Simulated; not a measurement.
# Si2N2H8 (SMILES N[SiH2][SiH2]N): HF/3-21G

What is the vertical singlet–triplet gap of Si2N2H8 at HF/3-21G? 

The calculation is run with an electronic-structure code.

41 further runs of the same task are left out: 41 set aside as unsound or not needed. Runs told in other sessions of the task aren't counted.

## 1. Starting point

The species is Si2N2H8 (12 atoms), meant as a singlet with charge 0. SMILES: `N[SiH2][SiH2]N`. Geometry: relaxed at PBE0-D4/def2-TZVP. This is one conformer, not always the lowest.

Bond lengths: N1–Si2 1.729 Å, Si2–Si3 2.351 Å, Si3–N4 1.729 Å, N1–H5 1.009 Å, N1–H6 1.008 Å, Si2–H7 1.497 Å, Si2–H8 1.490 Å, Si3–H9 1.497 Å, Si3–H10 1.490 Å, N4–H11 1.009 Å, N4–H12 1.008 Å. Some angles: N1–Si2–Si3 104.4°, Si2–Si3–N4 104.4°, N1–Si2–H7 115.8°, N1–Si2–H8 107.8°, Si3–Si2–H7 110.7°, Si3–Si2–H8 112.5°, Si2–N1–H5 117.6°, Si2–N1–H6 120.2°, Si2–Si3–H9 110.7°, Si2–Si3–H10 112.5°.

## 2. A single-point energy at HF/3-21G

Input file molecule.yaml:

```yaml
crystal:
  periodic: [false, false, false]
  atoms:
    - {symbol: "N", position_ang: [-1.097900, 1.361200, -0.600700]}
    - {symbol: Si, position_ang: [0.237500, 1.274800, 0.494900]}
    - {symbol: Si, position_ang: [0.906400, -0.977600, 0.422600]}
    - {symbol: "N", position_ang: [-0.305600, -1.754400, -0.535700]}
    - {symbol: H, position_ang: [-1.011200, 0.880200, -1.483000]}
    - {symbol: H, position_ang: [-1.608700, 2.223300, -0.711100]}
    - {symbol: H, position_ang: [1.390800, 2.179400, 0.189700]}
    - {symbol: H, position_ang: [-0.252100, 1.681300, 1.841800]}
    - {symbol: H, position_ang: [1.090200, -1.519500, 1.806200]}
    - {symbol: H, position_ang: [2.216100, -1.161900, -0.262900]}
    - {symbol: H, position_ang: [-1.268400, -1.510600, -0.360100]}
    - {symbol: H, position_ang: [-0.219800, -2.731700, -0.767700]}
basis:
  gaussian: {orbitals: 3-21G.json}
hamiltonian: {xc: hf}
accuracy: high
output: {orbitals: {seedname: orbitals}}
```

The basis set 3-21G is read from a file made from the Basis Set Exchange's data (not shown).

Launch:

```sh
$ dft run molecule.yaml --threads 1 --pin off --max-ram 2610MiB --events-out events.jsonl --progress --plain --runs-dir runs
```

Standard output:

```text
Warning: RAYON_NUM_THREADS=1 ignored (pool sized by the plan → 1); use --threads N
Functional definition: HF
  name "HF"
  exchange = exact_x
  correlation = 0
1479 factors; integrals over basis functions are off by at most 7.4e-9 eV
mean field evaluation 1: about -18711.8243 eV, gradient 3.5e1 eV
mean field evaluation 2: about -18712.1904 eV, gradient 3.6e1 eV
mean field evaluation 4: about -18714.8271 eV, gradient 2.2e0 eV
mean field evaluation 8: about -18714.8528 eV, gradient 7.8e-2 eV
mean field evaluation 16: about -18714.8529 eV, gradient 4.1e-8 eV
mean field -18714.85287730 eV, -687.7581578579 hartree, gradient 4.1e-8 eV, S^2 0.000000; 0 other end points of the search recorded, 0 dependent functions left out
reference -18714.85287730 eV, -687.7581578579 hartree; 25, 25 occupied and 35, 35 virtual orbitals, 1479 factors
Total energy: -18714.85287730 eV, -687.7581578579 hartree
```

Run time: 2.6 s. Hardware: 1 thread of Intel Xeon 6975P-C (Granite Rapids), shared host; peak memory 0.14 GiB.

## 3. The triplet

Input file job.yaml:

```yaml
crystal:
  periodic: [false, false, false]
  atoms:
    - {symbol: N, position_ang: [-1.097900, 1.361200, -0.600700]}
    - {symbol: Si, position_ang: [0.237500, 1.274800, 0.494900]}
    - {symbol: Si, position_ang: [0.906400, -0.977600, 0.422600]}
    - {symbol: "N", position_ang: [-0.305600, -1.754400, -0.535700]}
    - {symbol: H, position_ang: [-1.011200, 0.880200, -1.483000]}
    - {symbol: H, position_ang: [-1.608700, 2.223300, -0.711100]}
    - {symbol: H, position_ang: [1.390800, 2.179400, 0.189700]}
    - {symbol: H, position_ang: [-0.252100, 1.681300, 1.841800]}
    - {symbol: H, position_ang: [1.090200, -1.519500, 1.806200]}
    - {symbol: H, position_ang: [2.216100, -1.161900, -0.262900]}
    - {symbol: H, position_ang: [-1.268400, -1.510600, -0.360100]}
    - {symbol: H, position_ang: [-0.219800, -2.731700, -0.767700]}
basis:
  gaussian:
    orbitals: 3-21G.json
magnetization:
  spin_polarized: true
  initial_magnetization: 2
hamiltonian:
  xc: hf
accuracy: high
output: {orbitals: {seedname: orbitals}}
```

The basis set 3-21G is read from a file made from the Basis Set Exchange's data (not shown).

Launch:

```sh
$ dft run job.yaml --threads 1 --pin off --max-ram 2610MiB --events-out events.jsonl --progress --plain --runs-dir runs
```

Standard output (excerpt; [...] marks lines left out):

```text
Warning: RAYON_NUM_THREADS=1 ignored (pool sized by the plan → 1); use --threads N
[... 2 set-up lines as earlier in the session ...]
[...]
1480 factors; integrals over basis functions are off by at most 7.4e-9 eV
[...]
mean field -18708.94230470 eV, -687.5409483212 hartree, gradient 4.2e-8 eV, S^2 2.011051; 3 other end points of the search recorded, 0 dependent functions left out
reference -18708.94230470 eV, -687.5409483212 hartree; 26, 24 occupied and 34, 36 virtual orbitals, 1480 factors
Total energy: -18708.94230470 eV, -687.5409483212 hartree
```

Run time: 8.4 s. Hardware: 1 thread of Intel Xeon 6975P-C (Granite Rapids), shared host; peak memory 0.25 GiB.

## 4. What came out

Level: HF/3-21G.

| quantity | value |
| --- | --- |
| singlet: total energy | -687.75816 Eh |
| singlet: HOMO energy | -9.96 eV |
| singlet: LUMO energy | 3.93 eV |
| singlet: HOMO–LUMO gap | 13.90 eV |
| triplet: total energy | -687.54095 Eh |
| triplet: HOMO energy (highest over α and β) | -2.72 eV |
| triplet: LUMO energy (lowest over α and β) | 0.05 eV |
| triplet: ⟨S²⟩ | 2.011 |
| vertical energy of the triplet above the singlet | 5.911 eV |

**Reading.** At this shape the triplet lies 5.91 eV (136 kcal/mol) above the singlet.
